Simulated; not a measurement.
# CdSn2O3: what a guessed cell relaxes into, part 2 of 3

The task: take a trial cell of CdSn2O3 to zero force and stress.

DFT PBE, scalar-relativistic, plane waves, PAW. Earlier steps stand in the parts before.

**3. Coarse relaxation**

input.yaml

```yaml
crystal:
  lattice:
    - [6.09893348, 0.0, 0.0]
    - [-3.04946674, 5.28183133, 0.0]
    - [0.0, 0.0, 5.45789237]
  atoms:
    - { symbol: Cd, position: [0.0, 0.0, 0.5] }
    - { symbol: Cd, position: [0.0, 0.0, 0.0] }
    - { symbol: Sn, position: [0.66666667, 0.33333333, 0.5] }
    - { symbol: Sn, position: [0.33333333, 0.66666667, 0.5] }
    - { symbol: Sn, position: [0.66666667, 0.33333333, 0.0] }
    - { symbol: Sn, position: [0.33333333, 0.66666667, 0.0] }
    - { symbol: O, position: [0.0, 0.33333333, 0.75] }
    - { symbol: O, position: [0.66666667, 0.66666667, 0.75] }
    - { symbol: O, position: [0.33333333, 0.0, 0.75] }
    - { symbol: O, position: [0.33333333, 0.33333333, 0.25] }
    - { symbol: O, position: [0.0, 0.66666667, 0.25] }
    - { symbol: O, position: [0.66666667, 0.0, 0.25] }
basis:
  ecutwfc: 420
kpoints:
  mp_grid: { grid: [3, 3, 4] }
hamiltonian:
  xc: pbe
scf:
  occupations: { method: gaussian, width: 0.1 }
  lower_state_search: "off"
output:
  forces: true
  stress: true
  eigenvalues: true
relax:
  adjacent_minimum: "off"
  f_tol: 0.04
  max_steps: 70
  cell: { stress_tol: 0.4 }
```

Command:

```sh
> dft run input.yaml --threads 1 --pin off --max-ram 2560MiB --backend cpu --events-out ev --progress --plain --runs-dir out
```

Log:

```text
Warning: RAYON_NUM_THREADS=1 ignored (pool sized by the plan → 1); use --threads N
Engine: dft, x86_64-unknown-linux-gnu
Pseudopotentials: kind: paw
Pseudopotential: Cd, paw, valence charge 20, recommended cutoff 420 eV (normal), Cd.paw
Pseudopotential: Sn, paw, valence charge 14, recommended cutoff 420 eV (normal), Sn.paw
Pseudopotential: O, paw, valence charge 6, recommended cutoff 420 eV (normal), O.paw
Functional definition: PBE
  parameter kappa = 0.804
  parameter beta = 0.06672455060314922
  exchange = pbe_x(kappa = kappa, mu = beta*pi^2/3)
  correlation = pbe_c(beta = beta)
Crystal: 12 atoms, lattice volume = 175.818 Å³
Basis set: ecut = 420 eV, 3433 PW (Γ), exchange–correlation on 90×90×80 points (8 copies of the dense FFT grid, shifted against one another)
Bands: 80, of which v1, the nominal top of the filled ones, is band 66 counted from 1 (65 counted from 0)
Symmetry: 24 space group operations
Space group: P63/mcm (ITA 193), of the structure as read, at distance tolerance 5.6e-5 Å
k-points: 9 of 36
Non-local potential: Cd, projectors of the file, l = 0: 3, l = 1: 2, l = 2: 2, l = 3: 1
Non-local potential: Sn, projectors of the file, l = 0: 2, l = 1: 2, l = 2: 2, l = 3: 2
Non-local potential: O, projectors of the file, l = 0: 2, l = 1: 2, l = 2: 1
PAW form: soft (Blöchl's): semilocal exchange-correlation on the pseudo side does not see the compensation charge
PAW one-centre angular grid: Cd, 590 points (default); XC on 64 Gauss nodes
PAW one-centre angular grid: Sn, 590 points (default); XC on 64 Gauss nodes
PAW one-centre angular grid: O, 110 points (default); XC on 64 Gauss nodes
Initial density: superposition of atomic densities (neutral atoms: chi_scale 0, normalization atom), corrected by the library's trained network
Initial wavefunctions: pseudopotential atomic-orbital guess
Functional: x = pbe(κ = 0.804, μ = 0.2195149727645171), c = pbe(β = 0.06672455060314922)
SCF iter   1: F=—  HF=-44002.737817 eV  |F-HF|=—  |Δ(HF+E_count)|=         —  Δρ=4.54e-3  dr2=1.24e-2  ethr=1.77e-3  ⟨swp⟩=5.6  Hψ=2568  notcnv=0  defer=8
preconditioner: auto → LDOS  [metal: Δε(μ)=0.150 eV  Ē_g=16.452 eV  σ=0.100 eV  W_gap=0.49  n_scr=58 (ndim 8)  ℏωp=30.2 eV  f_vac=0.012  D(μ)=3.26/eV (n_scr^D=20)  β→1.0]
SCF iter   2: F=—  HF=-44002.737756 eV  |F-HF|=—  |Δ(HF+E_count)|=   6.08e-5  Δρ=1.51e-3  dr2=2.24e-3  ethr=9.37e-6  ⟨swp⟩=2.0  Hψ=1394  notcnv=0  defer=9
SCF iter   3: F=—  HF=-44002.737050 eV  |F-HF|=—  |Δ(HF+E_count)|=   7.06e-4  Δρ=7.25e-4  dr2=6.20e-4  ethr=1.70e-6  ⟨swp⟩=2.0  Hψ=1253  notcnv=0  defer=9
SCF iter   4: F=—  HF=-44002.736814 eV  |F-HF|=—  |Δ(HF+E_count)|=   2.36e-4  Δρ=1.26e-4  dr2=1.79e-5  ethr=4.70e-7  ⟨swp⟩=2.0  Hψ=1189  notcnv=0  defer=9
SCF iter   5: F=—  HF=-44002.736827 eV  |F-HF|=—  |Δ(HF+E_count)|=   1.34e-5  Δρ=2.98e-5  dr2=1.05e-6  ethr=1.36e-8  ⟨swp⟩=2.0  Hψ=1233  notcnv=0  defer=9
SCF iter   6: F=-44002.736827 eV  HF=-44002.736827 eV  |F-HF|=2.25e-8  |Δ(HF+E_count)|=   1.35e-8  Δρ=6.27e-6  dr2=2.77e-8  ethr=7.58e-11  ⟨swp⟩=8.6  Hψ=3707  notcnv=0
SCF 1 converged in 6 iterations: F = -44002.736827 eV  dr2 = 2.77e-8
relax step   1: F+E_penalty+E_count = -44002.73682702 eV  Δ(F+E_penalty+E_count) = +0.000e0 eV  max|allowed force component| = 6.543e-1 eV/Å  Δτ_max = 0.0000 Å  P = +12.842 GPa  Ω = 175.818 Å³  (6 SCF iters, dr2 threshold 1.00e-7 eV, accepted)
Crystal: 12 atoms, lattice volume = 187.652 Å³
Basis set: ecut = 420 eV, 3649 PW (Γ), exchange–correlation on 90×90×80 points (8 copies of the dense FFT grid, shifted against one another)
Initial density: handed on by an earlier stage of this run
Initial wavefunctions: those handed on with the density
iter 1 solved again at ethr=3.79e-5 eV; its pass at ethr=3.10e-3 eV (dr2=5.01e-2 eV) is discarded
SCF iter   1: F=—  HF=-44003.874542 eV  |F-HF|=—  |Δ(HF+E_count)|=         —  Δρ=5.90e-3  dr2=5.06e-2  ethr=3.79e-5  ⟨swp⟩=1.9  Hψ=3487  notcnv=0
preconditioner: auto → Resta (q_TF=auto, 2.573 Å⁻¹)  ε∞=4.3  [insulator: Δε(μ)=0.160 eV  Ē_g=16.022 eV  σ=0.100 eV  W_gap=0.74  n_scr=58 (ndim 8)  ℏωp=29.2 eV  f_vac=0.022  D(μ)=1.16/eV (n_scr^D=0)  ε∞_Penn≈4.3]
SCF iter   2: F=—  HF=-44003.866480 eV  |F-HF|=—  |Δ(HF+E_count)|=   8.06e-3  Δρ=3.26e-3  dr2=1.76e-2  ethr=3.79e-5  ⟨swp⟩=1.0  Hψ=720  notcnv=0
SCF iter   3: F=—  HF=-44003.863871 eV  |F-HF|=—  |Δ(HF+E_count)|=   2.61e-3  Δρ=1.71e-3  dr2=4.94e-3  ethr=1.33e-5  ⟨swp⟩=2.0  Hψ=934  notcnv=0
SCF iter   4: F=—  HF=-44003.862896 eV  |F-HF|=—  |Δ(HF+E_count)|=   9.75e-4  Δρ=3.72e-4  dr2=2.28e-4  ethr=3.74e-6  ⟨swp⟩=2.2  Hψ=1057  notcnv=0
SCF iter   5: F=—  HF=-44003.862829 eV  |F-HF|=—  |Δ(HF+E_count)|=   6.71e-5  Δρ=1.18e-4  dr2=3.08e-5  ethr=1.73e-7  ⟨swp⟩=2.0  Hψ=892  notcnv=0
SCF iter   6: F=—  HF=-44003.862852 eV  |F-HF|=—  |Δ(HF+E_count)|=   2.28e-5  Δρ=3.19e-5  dr2=2.49e-6  ethr=2.33e-8  ⟨swp⟩=2.0  Hψ=1005  notcnv=0
SCF iter   7: F=-44003.862855 eV  HF=-44003.862855 eV  |F-HF|=6.84e-8  |Δ(HF+E_count)|=   2.98e-6  Δρ=7.89e-6  dr2=9.69e-8  ethr=9.09e-10  ⟨swp⟩=6.2  Hψ=2831  notcnv=0
SCF 2 converged in 7 iterations: F = -44003.862855 eV  dr2 = 9.69e-8
relax step   2: F+E_penalty+E_count = -44003.86285519 eV  Δ(F+E_penalty+E_count) = -1.126e0 eV  max|allowed force component| = 4.976e-1 eV/Å  Δτ_max = 0.0360 Å  P = +3.518 GPa  Ω = 187.652 Å³  energy of the carried Pulay correction = -3.126e-2 eV  (7 SCF iters, dr2 threshold 1.20e-6 eV, accepted)
Crystal: 12 atoms, lattice volume = 190.796 Å³
Basis set: ecut = 420 eV, 3771 PW (Γ), exchange–correlation on 90×90×80 points (8 copies of the dense FFT grid, shifted against one another)
iter 1 solved again at ethr=2.24e-5 eV; its pass at ethr=3.10e-3 eV (dr2=2.96e-2 eV) is discarded
SCF iter   1: F=—  HF=-44004.351086 eV  |F-HF|=—  |Δ(HF+E_count)|=         —  Δρ=4.74e-3  dr2=3.01e-2  ethr=2.24e-5  ⟨swp⟩=1.9  Hψ=3721  notcnv=0
preconditioner: auto → Resta (q_TF=auto, 2.566 Å⁻¹)  ε∞=4.3  [insulator: Δε(μ)=0.214 eV  Ē_g=15.882 eV  σ=0.100 eV  W_gap=0.86  n_scr=58 (ndim 8)  ℏωp=29.0 eV  f_vac=0.016  D(μ)=0.60/eV (n_scr^D=0)  ε∞_Penn≈4.3]
SCF iter   2: F=—  HF=-44004.347689 eV  |F-HF|=—  |Δ(HF+E_count)|=   3.40e-3  Δρ=2.66e-3  dr2=1.08e-2  ethr=2.24e-5  ⟨swp⟩=1.0  Hψ=720  notcnv=0
SCF iter   3: F=—  HF=-44004.346360 eV  |F-HF|=—  |Δ(HF+E_count)|=   1.33e-3  Δρ=6.41e-4  dr2=6.61e-4  ethr=8.19e-6  ⟨swp⟩=2.0  Hψ=923  notcnv=0
SCF iter   4: F=—  HF=-44004.346363 eV  |F-HF|=—  |Δ(HF+E_count)|=   3.34e-6  Δρ=3.10e-4  dr2=1.68e-4  ethr=5.01e-7  ⟨swp⟩=2.0  Hψ=1061  notcnv=0
SCF iter   5: F=—  HF=-44004.346361 eV  |F-HF|=—  |Δ(HF+E_count)|=   1.98e-6  Δρ=1.17e-4  dr2=2.69e-5  ethr=1.27e-7  ⟨swp⟩=1.9  Hψ=803  notcnv=0
SCF iter   6: F=—  HF=-44004.346368 eV  |F-HF|=—  |Δ(HF+E_count)|=   6.43e-6  Δρ=2.98e-5  dr2=1.61e-6  ethr=2.04e-8  ⟨swp⟩=2.1  Hψ=916  notcnv=0
SCF iter   7: F=-44004.346368 eV  HF=-44004.346368 eV  |F-HF|=5.19e-8  |Δ(HF+E_count)|=   5.80e-7  Δρ=5.15e-6  dr2=4.64e-8  ethr=9.09e-10  ⟨swp⟩=6.2  Hψ=2705  notcnv=0
SCF 3 converged in 7 iterations: F = -44004.346368 eV  dr2 = 4.64e-8
relax step   3: F+E_penalty+E_count = -44004.34636830 eV  Δ(F+E_penalty+E_count) = -4.835e-1 eV  max|allowed force component| = 1.701e-1 eV/Å  Δτ_max = 0.0437 Å  P = +0.218 GPa  Ω = 190.796 Å³  energy of the carried Pulay correction = -3.922e-2 eV  (7 SCF iters, dr2 threshold 1.20e-6 eV, accepted)
[... 12 lines left out ...]
relax step   4: F+E_penalty+E_count = -44004.40776455 eV  Δ(F+E_penalty+E_count) = -6.140e-2 eV  max|allowed force component| = 2.508e-2 eV/Å  Δτ_max = 0.0182 Å  P = -0.100 GPa  Ω = 190.026 Å³  energy of the carried Pulay correction = -3.728e-2 eV  (5 SCF iters, dr2 threshold 1.20e-6 eV, accepted)
[... 12 lines left out ...]
relax step   5: F+E_penalty+E_count = -44004.54197697 eV  Δ(F+E_penalty+E_count) = -1.342e-1 eV  max|allowed force component| = 2.448e-2 eV/Å  Δτ_max = 0.0000 Å  P = +0.782 GPa  Ω = 190.026 Å³  stress off target by 2.22e0 GPa  SCF on the basis re-selected at this cell (its energy is not comparable with the rows above)  (7 SCF iters)
[... 14 lines left out ...]
relax step   6: F+E_penalty+E_count = -44004.56006410 eV  Δ(F+E_penalty+E_count) = -1.809e-2 eV  max|allowed force component| = 3.743e-2 eV/Å  Δτ_max = 0.0060 Å  P = +0.322 GPa  Ω = 190.299 Å³  energy of the carried Pulay correction = -7.037e-4 eV  (6 SCF iters, dr2 threshold 1.20e-6 eV, accepted)
[... 12 lines left out ...]
relax step   7: F+E_penalty+E_count = -44004.56149084 eV  Δ(F+E_penalty+E_count) = -1.427e-3 eV  max|allowed force component| = 1.069e-3 eV/Å  Δτ_max = 0.0070 Å  P = -0.008 GPa  Ω = 190.677 Å³  energy of the carried Pulay correction = -1.699e-3 eV  (6 SCF iters, dr2 threshold 1.20e-6 eV, accepted)
Basis set: ecut = 420 eV, 3753 PW (Γ), exchange–correlation on 80×80×90 points (8 copies of the dense FFT grid, shifted against one another)
iter 1 solved again at ethr=3.32e-8 eV; its pass at ethr=3.10e-3 eV (dr2=4.38e-5 eV) is discarded
SCF iter   1: F=—  HF=-44004.564885 eV  |F-HF|=—  |Δ(HF+E_count)|=         —  Δρ=1.24e-4  dr2=3.12e-6  ethr=3.32e-8  ⟨swp⟩=4.1  Hψ=4574  notcnv=0
preconditioner: auto → Resta (q_TF=auto, 2.566 Å⁻¹)  ε∞=4.3  [insulator: Δε(μ)=0.233 eV  Ē_g=15.830 eV  σ=0.100 eV  W_gap=0.74  n_scr=58 (ndim 8)  ℏωp=29.0 eV  f_vac=0.009  D(μ)=1.05/eV (n_scr^D=0)  ε∞_Penn≈4.3]
SCF iter   2: F=—  HF=-44004.564990 eV  |F-HF|=—  |Δ(HF+E_count)|=   1.05e-4  Δρ=6.33e-5  dr2=7.37e-7  ethr=2.36e-9  ⟨swp⟩=2.0  Hψ=997  notcnv=0
iter 3 did not close the SCF: its close was put off for the readings that it lacked (scf_convergence_deferred on its scf_iter line)
SCF iter   3: F=-44004.565008 eV  HF=-44004.565008 eV  |F-HF|=3.59e-8  |Δ(HF+E_count)|=   1.80e-5  Δρ=3.64e-6  dr2=4.88e-9  ethr=5.59e-10  ⟨swp⟩=2.0  Hψ=1062  notcnv=0
iter 4 did not close the SCF: its close was put off for the readings that it lacked (scf_convergence_deferred on its scf_iter line)
SCF iter   4: F=-44004.565008 eV  HF=-44004.565008 eV  |F-HF|=5.60e-10  |Δ(HF+E_count)|=   3.69e-8  Δρ=7.17e-7  dr2=6.46e-10  ethr=3.70e-12  ⟨swp⟩=2.0  Hψ=1304  notcnv=0
iter 5 did not close the SCF: its close was put off for the readings that it lacked (scf_convergence_deferred on its scf_iter line)
SCF iter   5: F=-44004.565008 eV  HF=-44004.565008 eV  |F-HF|=1.46e-11  |Δ(HF+E_count)|=  6.18e-10  Δρ=2.69e-7  dr2=1.38e-10  ethr=1.00e-12  ⟨swp⟩=2.0  Hψ=1215  notcnv=0
SCF iter   6: F=-44004.565008 eV  HF=-44004.565008 eV  |F-HF|=7.28e-12  |Δ(HF+E_count)|=  6.55e-11  Δρ=6.73e-8  dr2=9.45e-12  ethr=1.00e-12  ⟨swp⟩=2.2  Hψ=1750  notcnv=0
SCF 8 converged in 6 iterations: F = -44004.565008 eV  dr2 = 9.45e-12
relax step   8: F+E_penalty+E_count = -44004.56500829 eV  Δ(F+E_penalty+E_count) = -3.517e-3 eV  max|allowed force component| = 1.487e-3 eV/Å  Δτ_max = 0.0000 Å  P = +0.002 GPa  Ω = 190.677 Å³  stress off target by 9.19e-3 GPa  SCF on the basis re-selected at this cell (its energy is not comparable with the rows above)  (6 SCF iters)
basis re-selected at this cell: Δ(F+E_penalty+E_count) = -3.517e-3 eV, ΔP = +0.010 GPa vs the last step (what re-selecting the basis moved, of the pressure what is left beyond the Pulay correction that the steps carried, after the strain that the cell walked since its last selection, with what the two solves' SCF thresholds leave and, on support functions, any second-order correction that the steps lacked; it is no measure of the basis error at this ecutwfc). The dense FFT grid was sized anew with the basis: this SCF ran on 40×40×45 points, the steps before it on 45×45×45, so part of this shift can come from that change (see relax.cell in the input reference). This SCF's stress stands 9.19e-3 GPa from its target on what of the cell is left free (relax.cell.stress_tol is 4.00e-1 GPa) and its largest allowed force component is 1.49e-3 eV/Å (relax.f_tol is 4.00e-2 eV/Å): within both
SCF converged after 6 iterations
Free energy (F): -44004.565008 eV
Harris-Foulkes:  -44004.565008 eV  (|F-HF|=7.28e-12)
Internal energy: -44004.559742 eV  (E = F + TS)
E sigma→0 (E₀):  -44004.562375 eV
Entropy (-TS):   -0.005267 eV (-0.439 meV/atom)
Fermi energy:    10.943151 eV
--- Per-component energies (eV) ---
  E_band       = -1120.831283
  E_kinetic    = 2787.475613
  E_local      = -11452.442111  (includes V_loc(G=0)·N_el)
  E_nonlocal   = 226.472857
  E_hartree    = 5698.974121
  E_xc         = -2329.092826
  E_vxc        = -1393.473363  (∫ρ·V_xc dr)
  E_paw        = -25641.304892  (= ΣΔE_a)
  E_vpaw       = -2686.826533  (= ΣTr[D̂ρ^β])
  E_aug_tail   = 0.013972  (compensation charges beyond the density's cutoff)
  E_ewald      = -13294.656476
  E_smearing   = -0.005267  (= −TS)
  E_closure    = -0.000000  (closes the sum)
  Σ components = -44004.565008   (vs F -44004.565008, Δ=0.00e0)
--- Forces (eV/Å), atoms counted from 1 ---
  atom   1  Cd     0.00000000    -0.00000000     0.00000000
  atom   2  Cd    -0.00000000    -0.00000000     0.00000000
  atom   3  Sn     0.00000000     0.00000000    -0.00000000
  atom   4  Sn     0.00000000    -0.00000000     0.00000000
  atom   5  Sn     0.00000000     0.00000000    -0.00000000
  atom   6  Sn    -0.00000000    -0.00000000     0.00000000
  atom   7  O     -0.00074375     0.00128821    -0.00000000
  atom   8  O     -0.00074375    -0.00128821     0.00000000
  atom   9  O      0.00148750    -0.00000000    -0.00000000
  atom  10  O      0.00074375     0.00128821    -0.00000000
  atom  11  O      0.00074375    -0.00128821     0.00000000
  atom  12  O     -0.00148750     0.00000000     0.00000000
  max |Σ_I F_I| component: 6.51e-18 eV/Å
--- Stress (GPa, compression-positive) ---
        0.007464      -0.000000       0.000000
        0.000000       0.007464      -0.000000
        0.000000      -0.000000      -0.009187
  P = ⅓ Tr σ = 0.0019 GPa (0.019 kbar)
--- Band table (eV; the first three rows and the last of 9) ---
  k-point 0: bands = ["-91.0844", "-91.0834", "-52.1869", "-52.1869", "-52.1853", "-52.1853", "-52.1521", "-52.1314", "-10.7323", "-10.6895", "-10.6520", "-10.6520", "-10.5773", "-10.5773", "-10.5510", "-10.5510", "-10.5325", "-10.5325", "-10.5251", "-10.5251", "-10.4980", "-10.4980", "-10.4692", "-10.4692", "-10.4460", "-10.4460", "-10.4424", "-10.3848", "-7.2870", "-6.7605", "-6.5419", "-6.5419", "-6.3634", "-6.3634", "2.1043", "2.3695", "2.5807", "2.5807", "2.6896", "2.6896", "2.9197", "2.9197", "3.0928", "3.0928", "3.1033", "3.7426", "3.8070", "6.1066", "6.3859", "6.7070", "6.8425", "6.8425", "6.8685", "6.8685", "7.0450", "7.0450", "7.3504", "7.3504", "7.6188", "7.7711", "8.3646", "8.3646", "8.7831", "8.7831", "10.1882", "11.1210", "11.4302", "13.5590", "13.5590", "14.0154", "14.0154", "14.2238", "14.2867", "14.3449", "14.3449", "14.6698", "15.5668", "15.5668", "17.8881", "18.7890"]
  k-point 1: bands = ["-91.0843", "-91.0835", "-52.1866", "-52.1866", "-52.1855", "-52.1855", "-52.1491", "-52.1344", "-10.6900", "-10.6454", "-10.6284", "-10.6284", "-10.5650", "-10.5650", "-10.5471", "-10.5471", "-10.5349", "-10.5349", "-10.5218", "-10.5218", "-10.5009", "-10.5009", "-10.4928", "-10.4928", "-10.4850", "-10.4630", "-10.4630", "-10.4300", "-7.2162", "-6.8446", "-6.5140", "-6.5140", "-6.3878", "-6.3878", "2.2197", "2.4415", "2.6545", "2.6545", "2.7218", "2.7218", "2.8908", "2.8908", "3.0231", "3.0231", "3.3299", "3.7432", "3.7507", "5.1087", "6.0965", "6.1598", "6.3042", "6.3042", "6.3842", "6.3842", "7.7886", "7.7886", "7.9215", "7.9215", "8.4861", "8.4861", "8.5023", "8.7348", "8.7348", "8.8532", "10.0938", "11.2024", "11.7586", "13.1268", "13.1268", "13.1359", "13.1359", "14.1468", "14.5216", "14.6968", "15.0272", "15.0272", "15.5941", "15.5941", "16.8014", "17.7192"]
  k-point 2: bands = ["-91.0839", "-91.0839", "-52.1861", "-52.1861", "-52.1861", "-52.1861", "-52.1418", "-52.1418", "-10.5876", "-10.5876", "-10.5751", "-10.5751", "-10.5751", "-10.5751", "-10.5384", "-10.5384", "-10.5384", "-10.5384", "-10.5382", "-10.5382", "-10.5173", "-10.5173", "-10.5173", "-10.5173", "-10.4976", "-10.4976", "-10.4976", "-10.4976", "-7.0370", "-7.0370", "-6.4492", "-6.4492", "-6.4492", "-6.4492", "2.4311", "2.4311", "2.7853", "2.7853", "2.7853", "2.7853", "2.8634", "2.8634", "2.8634", "2.8634", "3.7183", "3.7183", "4.0091", "4.0091", "5.8204", "5.8204", "6.1058", "6.1058", "6.1058", "6.1058", "8.2361", "8.2361", "8.2361", "8.2361", "8.6819", "8.6819", "8.6819", "8.6819", "9.4720", "9.4720", "10.3680", "10.3680", "12.6513", "12.6513", "12.6513", "12.6513", "13.3025", "13.3025", "15.0653", "15.0653", "15.4630", "15.4630", "15.4630", "15.4630", "15.6364", "15.6364"]
  k-point 8: bands = ["-91.0839", "-91.0839", "-52.1861", "-52.1861", "-52.1861", "-52.1861", "-52.1418", "-52.1418", "-10.6046", "-10.6046", "-10.5769", "-10.5769", "-10.5769", "-10.5769", "-10.5571", "-10.5571", "-10.5378", "-10.5378", "-10.5378", "-10.5378", "-10.5135", "-10.5135", "-10.5135", "-10.5135", "-10.4996", "-10.4996", "-10.4668", "-10.4668", "-6.6747", "-6.6747", "-6.6747", "-6.6747", "-6.6006", "-6.6006", "2.5025", "2.5025", "2.5025", "2.5025", "2.7842", "2.7842", "2.8625", "2.8625", "2.8625", "2.8625", "3.8847", "3.8847", "3.8847", "3.8847", "5.4899", "5.4899", "7.1042", "7.1042", "7.1042", "7.1042", "7.3297", "7.3297", "7.9494", "7.9494", "8.2121", "8.2121", "8.2121", "8.2121", "9.9980", "9.9980", "9.9980", "9.9980", "11.9233", "11.9233", "14.5029", "14.5029", "14.5029", "14.5029", "15.0111", "15.0111", "15.0111", "15.0111", "15.1946", "15.1946", "16.8832", "16.8832"]
--- Relaxed structure (6 steps of the walk, 6 accepted, 2 SCFs on fresh bases) ---
  F+E_penalty+E_count = -44004.56500829 eV   max|allowed force component| = 1.487e-3 eV/Å   (the final SCF, on the basis selected at the relaxed cell)
  cell:  # Å, volume = 190.6772 Å³
    - [5.952766372245557, 8.832422433103695e-33, -2.4461704067942977e-34]
    - [-2.9763831861227783, 5.155246901158386, 2.4336256115511923e-34]
    - [-2.189060569741962e-34, 0.0, 6.213416111671253]
  atoms:
    - { symbol: Cd, position: [5.517730463983058e-19, 6.29495047202183e-19, 0.49999999999999994] }
    - { symbol: Cd, position: [5.517730463982993e-19, 6.294950472021847e-19, -1.1771850138688394e-33] }
    - { symbol: Sn, position: [0.6666666666666665, 0.3333333333333333, 0.49999999999999994] }
    - { symbol: Sn, position: [0.3333333333333333, 0.6666666666666666, 0.49999999999999994] }
    - { symbol: Sn, position: [0.6666666666666665, 0.3333333333333333, -4.3161439064223626e-32] }
    - { symbol: Sn, position: [0.3333333333333333, 0.6666666666666666, 2.890944747194485e-32] }
    - { symbol: O, position: [-2.7755575615628914e-17, 0.3174452099748242, 0.7499999999999999] }
    - { symbol: O, position: [0.6825547900251758, 0.6825547900251757, 0.7499999999999999] }
    - { symbol: O, position: [0.3174452099748243, 6.294950472021868e-19, 0.7499999999999999] }
    - { symbol: O, position: [0.3174452099748243, 0.3174452099748242, 0.24999999999999997] }
    - { symbol: O, position: [-5.551115123125783e-17, 0.6825547900251757, 0.24999999999999997] }
    - { symbol: O, position: [0.6825547900251758, 6.294950472020878e-19, 0.24999999999999997] }
```

Run time: 2.6 min. Hardware: 1 thread of Intel Xeon at 2.50GHz (Skylake/Cascade Lake), shared host; peak memory 0.54 GiB.

The steps of the relaxation:

```csv
step,E - E(step 1) (eV/cell),largest force component (eV/Å),pressure (GPa),volume (Å³)
1,0.0000,0.6543,12.84,175.82
2,-1.1260,0.4976,3.52,187.65
3,-1.6095,0.1701,0.22,190.80
4,-1.6709,0.0251,-0.10,190.03
5,-1.8052,0.0245,0.78,190.03
6,-1.8232,0.0374,0.32,190.30
7,-1.8247,0.0011,-0.01,190.68
8,-1.8282,0.0015,0.00,190.68
```

Step 1 is the start. Steps 5, 8 each repeat the geometry before them on a plane-wave basis chosen anew, so the energy can jump there without any move.

|  | before | after | change |
| --- | --- | --- | --- |
| a (Å) | 6.099 | 5.953 | -2.4 % |
| b (Å) | 6.099 | 5.953 | -2.4 % |
| c (Å) | 5.458 | 6.213 | +13.8 % |
| volume (Å³/atom) | 14.65 | 15.89 | +8.5 % |
| shortest distance (Å) | 2.448 | 2.446 | -0.1 % |
| space group (0.01 Å) | P6_3/mcm | P6_3/mcm | same |

The run keeps the 24 symmetry operations of the start, so it could not have lowered the symmetry.

[end of part 2 of 3]
